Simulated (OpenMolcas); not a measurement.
**Rh⁴⁺ among point charges: CASSCF and CASPT2 levels and susceptibility**

How does a field of 4 point charges split the states of Rh⁴⁺, and what χT follows?

Method: state-averaged CASSCF and CASPT2, spin-orbit coupling by RASSI with atomic mean-field integrals. Code: OpenMolcas 26.06.

**1. The atom as given**

- Species: Rh⁴⁺ (rhodium, Z = 45, 41 electrons)
- Basis: ANO-RCC-VTZP [7s6p4d2f1g], 68 functions
- Scalar Hamiltonian: DKH2, point nucleus
- Inactive shells: 1s 2s 2p 3s 3p 3d 4s 4p
- Active space: 5 electrons in 5 orbitals (4d)
- Some configurations of this space: 4d⁵
- Orbitals: optimised for each spin and parity, averaged over all roots

Outer shells as boxes (Hund's rule):

4d5
```
4d [↑ ][↑ ][↑ ][↑ ][↑ ]
```

The ion sits among 4 point charges of -1.5 e arranged as a square (D4h), 2.01 Å from the ion.

The work runs as a chain of OpenMolcas steps in one folder; each step below is one input file. Labels, J, g values, rates, χT and fits are worked out afterwards by a script from the matrices that RASSI stores. The input lists half of the charges; inversion (Group=XYZ) makes the rest.

**2. GATEWAY and SEWARD: basis and integrals**

File a.inp:

```
&GATEWAY
Coord
1

Rh 0.0 0.0 0.0
Basis=ANO-RCC-VTZP
Group=XYZ
NoMove
AngMom=0.0 0.0 0.0
AMFI
XField
2 Angstrom 0
2.010000 0.000000 0.000000 -1.500000
0.000000 2.010000 0.000000 -1.500000
&SEWARD
```

The run is started by

```sh
$ OMP_NUM_THREADS=1 MOLCAS_MEM=1689 MOLCAS_PROJECT=a pymolcas a.inp > a.log
```

Output:

```text
Basis set label: RH.ANO-RCC...7S6P4D2F1G.

      Electronic valence basis set:
      ------------------
      Associated Effective Charge  45.000000 au
      Associated Actual Charge     45.000000 au
      Nuclear Model: Point charge

      Shell  nPrim  nBasis  Cartesian Spherical Contaminant
         s      21       7        X
         p      18       6        X
         d      13       4                 X
         f       6       2                 X
         g       4       1                 X
                  Relativistic Douglas-Kroll-Hess integrals:
                    - DKH order of Hamiltonian: 2
                    - DKH order of Properties : 0
                  Atomic mean-field integrals
```

**3. CASSCF: sextets of even parity, 1 root**

File a.inp:

```
&RASSCF
FileOrb=start.orb
Symmetry=1
Spin=6
nActEl=5 0 0
Inactive=9 9
Ras2=5 0
CIRoot=1 1 1
SDav=1
CIMx=300
Iter=120 100
PrWF=0.3
OrbListing=Nothing
MaxOrb=0
>>> COPY $Project.JobIph JOB001
```

start.orb holds the contracted functions of the basis, ordered by shell, or the orbitals of the step before.

Output, shortened:

```text
[...]
      Number of active orbitals                  5
[...]
      Spin quantum number                      2.5
[...]
      Active orbitals                            5   0
[...]
      Number of CSFs                             1
      Number of root(s) required                 1
[...]
      Convergence after  8 iterations
[...]
      Natural orbitals and occupation numbers for root  1
      sym 1:   1.000000   1.000000   1.000000   1.000000   1.000000
::    RASSCF root number  1 Total energy:  -4783.31300321
```

**4. Reference wave functions, quartets of even parity, 24 roots**

File a.inp:

```
&RASSCF
FileOrb=start.orb
Symmetry=1
Spin=4
nActEl=5 0 0
Inactive=9 9
Ras2=5 0
CIRoot=24 24 1
SDav=24
CIMx=300
Iter=120 100
PrWF=0.3
OrbListing=Nothing
MaxOrb=0
>>> COPY $Project.JobIph JOB002
```

Output, shortened:

```text
[...]
      Number of active orbitals                  5
[...]
      Spin quantum number                      1.5
[...]
      Active orbitals                            5   0
[...]
      Number of CSFs                            24
      Number of root(s) required                24
[...]
      Convergence after  7 iterations
[...]
      Natural orbitals and occupation numbers for root  1
      sym 1:   0.949902   1.779981   1.022590   1.028046   0.219481
      Natural orbitals and occupation numbers for root  2
      sym 1:   1.779981   0.949902   1.028046   1.022590   0.219481
      Natural orbitals and occupation numbers for root  3
      sym 1:   1.000000   1.000000   1.000000   1.750675   0.249325
::    RASSCF root number  1 Total energy:  -4783.19923670
::    RASSCF root number  2 Total energy:  -4783.19923670
::    RASSCF root number  3 Total energy:  -4783.19837751
[...]
::    RASSCF root number 21 Total energy:  -4783.06071026
::    RASSCF root number 22 Total energy:  -4783.05546596
::    RASSCF root number 23 Total energy:  -4783.05546596
::    RASSCF root number 24 Total energy:  -4783.04231223
```

**5. Reference wave functions, doublets of even parity, 75 roots**

File a.inp:

```
&RASSCF
FileOrb=start.orb
Symmetry=1
Spin=2
nActEl=5 0 0
Inactive=9 9
Ras2=5 0
CIRoot=75 75 1
SDav=75
CIMx=300
Iter=120 100
PrWF=0.3
OrbListing=Nothing
MaxOrb=0
>>> COPY $Project.JobIph JOB003
```

Output, shortened:

```text
[...]
      Number of active orbitals                  5
[...]
      Spin quantum number                      0.5
[...]
      Active orbitals                            5   0
[...]
      Number of CSFs                            75
      Number of root(s) required                75
[...]
      Convergence after  7 iterations
[...]
      Natural orbitals and occupation numbers for root  1
      sym 1:   1.584402   1.584402   1.067107   0.539607   0.224482
      Natural orbitals and occupation numbers for root  2
      sym 1:   1.696664   1.088983   1.065556   0.249914   0.898883
      Natural orbitals and occupation numbers for root  3
      sym 1:   1.065556   1.696664   1.088983   0.898883   0.249914
::    RASSCF root number  1 Total energy:  -4783.13425332
::    RASSCF root number  2 Total energy:  -4783.13343028
::    RASSCF root number  3 Total energy:  -4783.13343028
[...]
::    RASSCF root number 27 Total energy:  -4783.09247807
::    RASSCF root number 28 Total energy:  -4783.08841441
::    RASSCF root number 29 Total energy:  -4783.08841441
::    RASSCF root number 30 Total energy:  -4783.08465741
```

**6. RASSI: spin-orbit coupling between the states**

File a.inp:

```
&RASSI
NrOfJobIphs=3 1 24 75
1
1 2 3 4 5 6 7 8 9 10 11 12 13 14 15 16 17 18 19 20 21 22 23 24
1 2 3 4 5 6 7 8 9 10 11 12 13 14 15 16 17 18 19 20 21 22 23 24 25 26 27
28 29 30 31 32 33 34 35 36 37 38 39 40 41 42 43 44 45 46 47 48 49 50 51
52 53 54 55 56 57 58 59 60 61 62 63 64 65 66 67 68 69 70 71 72 73 74 75
IphNames
JOB001
JOB002
JOB003
EJob
SpinOrbit
DIPRint=1.0
SOCoupling=1000.0
Subsets=2
Property=9
'ANGMOM' 1 'ANGMOM' 2 'ANGMOM' 3 'MLTPL  1' 1 'MLTPL  1' 2 'MLTPL  1' 3
'AMFI' 1 'AMFI' 2 'AMFI' 3
SOProperty=3
'ANGMOM' 1 'ANGMOM' 2 'ANGMOM' 3
```

The run is started by

```sh
$ OMP_NUM_THREADS=1 MOLCAS_MEM=1689 MOLCAS_PROJECT=a pymolcas a.inp > a.log
```

Output:

```text
SPIN-FREE ENERGIES:
  (Shifted by EMIN (a.u.) =      -4783.3130032138)

 SF State       Relative EMIN(au)   Rel lowest level(eV)    D:o, cm**(-1)      L_eff

     1             0.0000000000        0.0000000000              0.0000         0.0
     2             0.1137665093        3.0957444257          24968.8627         3.5
     3             0.1137665093        3.0957444257          24968.8627         3.5
     4             0.1146257017        3.1191242430          25157.4336         3.6
     5             0.1272899560        3.4637361586          27936.9162         3.8
     6             0.1274887287        3.4691450375          27980.5417         3.5
     7             0.1312476182        3.5714296330          28805.5226         3.3
     8             0.1312476182        3.5714296330          28805.5226         3.3
     9             0.1380997222        3.7578848820          30309.3856         4.0
    10             0.1389952110        3.7822523726          30505.9227         4.0
    11             0.1402052213        3.8151784295          30771.4893         3.2
    12             0.1402052213        3.8151784295          30771.4893         3.2
    13             0.1575780741        4.2879178378          34584.3897         2.7
    14             0.1607052396        4.3730123475          35270.7232         2.4
    15             0.1683520427        4.5810924585          36949.0025         2.0
    16             0.1712767655        4.6606782219          37590.9050         2.0
    26             0.1787498984        4.8640325261          39231.0681         5.6
    27             0.1795729339        4.8864284639          39411.7035         5.6
    28             0.1795729339        4.8864284639          39411.7035         5.6
    29             0.1816259957        4.9422951217          39862.2985         5.6
    30             0.1832423322        4.9862778785          40217.0433         5.6
    17             0.1851789482        5.0389758828          40642.0814         1.8
    18             0.1851789482        5.0389758828          40642.0814         1.8
    31             0.1874562917        5.1009455564          41141.9005         5.7
    32             0.1874562917        5.1009455564          41141.9005         5.7
    33             0.1886189720        5.1325837014          41397.0794         5.6
    34             0.1896710760        5.1612129087          41627.9895         5.6
    35             0.1914211198        5.2088340254          42012.0797         5.1
    36             0.1923295003        5.2335523193          42211.4462         5.6
    37             0.1923295003        5.2335523193          42211.4462         5.6
    38             0.1935063416        5.2655758029          42469.7330         5.8
    39             0.1996786160        5.4335319445          43824.3906         3.5
    40             0.1996786160        5.4335319445          43824.3906         3.5
    41             0.2035559033        5.5390383079          44675.3568         4.0
    42             0.2049977481        5.5782729035          44991.8052         3.8
    43             0.2057055723        5.5975337795          45147.1546         4.3
    44             0.2064269954        5.6171647030          45305.4887         3.8
    45             0.2064269954        5.6171647030          45305.4887         3.8
    46             0.2115414813        5.7563369560          46427.9886         3.6
    47             0.2143048903        5.8315331451          47034.4868         4.1
Eigenvalues of complex Hamiltonian:
   -----------------------------------
  (Shifted by EMIN (a.u.) =      -4783.3130032138)

 SO State       Relative EMIN(au)   Rel lowest level(eV)    D:o, cm**(-1)     J-value

     1            -0.0015802797        0.0000000000              0.0000         2.5
     2            -0.0015802797        0.0000000000              0.0000         2.5
     3            -0.0015503719        0.0008138339              6.5640         2.1
     4            -0.0015503719        0.0008138339              6.5640         2.1
     5            -0.0014930631        0.0023732835             19.1418         1.2
     6            -0.0014930631        0.0023732835             19.1418         1.2
     7             0.1075046190        2.9683513111          23941.3679         3.8
     8             0.1075046190        2.9683513111          23941.3679         3.8
     9             0.1077658663        2.9754602142          23998.7051         3.5
    10             0.1077658663        2.9754602142          23998.7051         3.5
    11             0.1096578260        3.0269430607          24413.9423         2.7
    12             0.1096578260        3.0269430607          24413.9423         2.7
    13             0.1121618160        3.0950800981          24963.5045         3.0
    14             0.1121618160        3.0950800981          24963.5045         3.0
    15             0.1145876009        3.1610890683          25495.9028         2.7
    16             0.1145876009        3.1610890683          25495.9028         2.7
    17             0.1159163972        3.1972474573          25787.5398         2.4
    18             0.1159163972        3.1972474573          25787.5398         2.4
    19             0.1245304995        3.4316491212          27678.1168         3.6
    20             0.1245304995        3.4316491212          27678.1168         3.6
    21             0.1252106567        3.4501571420          27827.3940         2.2
    22             0.1252106567        3.4501571420          27827.3940         2.2
    23             0.1256663100        3.4625561017          27927.3984         3.5
    24             0.1256663100        3.4625561017          27927.3984         3.5
    25             0.1262853798        3.4794018473          28063.2685         3.0
    26             0.1262853798        3.4794018473          28063.2685         3.0
    27             0.1268733704        3.4954018886          28192.3175         2.2
    28             0.1268733704        3.4954018886          28192.3175         2.2
    29             0.1296481662        3.5709079267          28801.3148         2.8
    30             0.1296481662        3.5709079267          28801.3148         2.8
    31             0.1315019919        3.6213530952          29208.1825         3.0
    32             0.1315019919        3.6213530952          29208.1825         3.0
    33             0.1339699252        3.6885089821          29749.8313         3.4
    34             0.1339699252        3.6885089821          29749.8313         3.4
    35             0.1359286033        3.7418073269          30179.7114         2.7
    36             0.1359286033        3.7418073269          30179.7114         2.7
    37             0.1362175286        3.7496693841          30243.1232         2.0
    38             0.1362175286        3.7496693841          30243.1232         2.0
    39             0.1365906207        3.7598217389          30325.0074         3.8
    40             0.1365906207        3.7598217389          30325.0074         3.8
    41             0.1374436491        3.7830338231          30512.2255         4.0
Weights of the five most important spin-orbit-free states for each spin-orbit state.

 SO State  Total energy (au)           Spin-free states, spin, and weights
 -------------------------------------------------------------------------------------------------------
    1        -0.001580       1 2.5  0.9894   16 1.5  0.0040    6 1.5  0.0021   18 1.5  0.0006   17 1.5  0.0006
    2        -0.001580       1 2.5  0.9894   16 1.5  0.0040    6 1.5  0.0021   18 1.5  0.0006   17 1.5  0.0006
    3        -0.001550       1 2.5  0.9898   16 1.5  0.0027    6 1.5  0.0014   17 1.5  0.0010   18 1.5  0.0010
    4        -0.001550       1 2.5  0.9898   16 1.5  0.0027    6 1.5  0.0014   17 1.5  0.0010   18 1.5  0.0010
    5        -0.001493       1 2.5  0.9904   17 1.5  0.0019   18 1.5  0.0019   12 1.5  0.0010   11 1.5  0.0010
    6        -0.001493       1 2.5  0.9904   18 1.5  0.0019   17 1.5  0.0019   11 1.5  0.0010   12 1.5  0.0010
    7         0.107505       4 1.5  0.3683    3 1.5  0.2930    2 1.5  0.2930   13 1.5  0.0088    6 1.5  0.0048
    8         0.107505       4 1.5  0.3683    3 1.5  0.2930    2 1.5  0.2930   13 1.5  0.0088    6 1.5  0.0048
    9         0.107766       4 1.5  0.4473    2 1.5  0.2158    3 1.5  0.2158    5 1.5  0.0459    6 1.5  0.0159
   10         0.107766       4 1.5  0.4473    2 1.5  0.2158    3 1.5  0.2158    5 1.5  0.0459    6 1.5  0.0159
   11         0.109658       2 1.5  0.4149    3 1.5  0.4149    8 1.5  0.0451    7 1.5  0.0451    4 1.5  0.0340
   12         0.109658       2 1.5  0.4149    3 1.5  0.4149    8 1.5  0.0451    7 1.5  0.0451    4 1.5  0.0340
```

Time for these steps: 17 s (1 thread, shared host).

States without spin-orbit coupling:

| state | degeneracy | E (cm-1) | free-ion L (%) |
| --- | --- | --- | --- |
| 6A1 | 1 | 0 | S (100) |
| 4E | 2 | 24969 | G (65) |
| 4B1 | 1 | 25157 | G (64) |
| 4B2 | 1 | 27937 | G (82) |
| 4A2 | 1 | 27981 | G (77) |
| 4E | 2 | 28806 | G (59) |
| 4A1 | 1 | 30309 | G (100) |
| 4A1 | 1 | 30506 | G (100) |
| 4E | 2 | 30771 | G (58) |
| 4B1 | 1 | 34584 | D (66) |
| 4B2 | 1 | 35271 | D (79) |
| 4A1 | 1 | 36949 | D (100) |
| 4A2 | 1 | 37591 | P (77) |
| 2B2 | 1 | 39231 | I (71) |
| 2E | 2 | 39412 | I (71) |
| 2A1 | 1 | 39862 | I (72) |
| 2A2 | 1 | 40217 | I (71) |
| 4E | 2 | 40642 | P (52) |
| 2E | 2 | 41142 | I (83) |
| 2B1 | 1 | 41397 | I (84) |
| 2A1 | 1 | 41628 | I (79) |
| 2B2 | 1 | 42012 | I (67) |
| 2E | 2 | 42211 | I (82) |
| 2B1 | 1 | 42470 | I (90) |

With spin-orbit coupling:

```tsv
E (cm-1)	Degeneracy	Label	2S+1	g
0.0	2	E1/2	6	2.00 5.99 5.99
6.6	2	E3/2	6	0.11 0.11 5.99
19.1	2	E3/2	6	0.11 0.11 9.99
23941	2	E3/2	4	1.24 5.46 5.46
23999	2	E1/2	4	2.03 2.03 3.22
24414	2	E1/2	4	1.89 1.89 6.44
24964	2	E3/2	4	1.52 2.91 2.91
25496	2	E1/2	4	0.25 0.25 4.71
25788	2	E3/2	4	0.77 0.77 1.26
27678	2	E3/2	4	0.86 4.04 4.04
27827	2	E3/2	4	0.76 0.76 3.00
27927	2	E1/2	4	1.42 1.42 5.06
28063	2	E1/2	4	1.00 1.00 8.46
28192	2	E1/2	4	0.18 2.64 2.64
28801	2	E1/2	4	0.85 0.85 3.90
29208	2	E3/2	4	0.95 0.95 2.32
29750	2	E3/2	4	0.51 0.51 6.97
30180	2	E1/2	4	1.78 2.39 2.39
30243	2	E3/2	4	0.12 0.12 6.14
30325	2	E1/2	4	2.18 4.61 4.61
30512	2	E1/2	4	2.07 5.28 5.28
30520	2	E3/2	4	0.19 0.19 5.83
30523	2	E1/2	4	2.02 4.93 4.93
30764	2	E3/2	4	1.06 1.06 3.96
```

The table of states holds 24 of 76 computed; the rest, higher up, is left out. Principal g values are given for doublets only; a zero marks a field direction without first-order Zeeman splitting.

Powder χT (cm³ K/mol): 3.19 at 2 K, 3.85 at 5 K, 4.16 at 10 K, 4.30 at 20 K, 4.36 at 50 K, 4.37 at 100 K, 4.37 at 150 K, 4.37 at 200 K, 4.37 at 250 K, 4.37 at 300 K.

(Part 1 of 2 ends here.)

Timing: of two timed runs behind this, the shorter took 9 s of wall time and the longer 17 s, on one thread (processor not recorded).
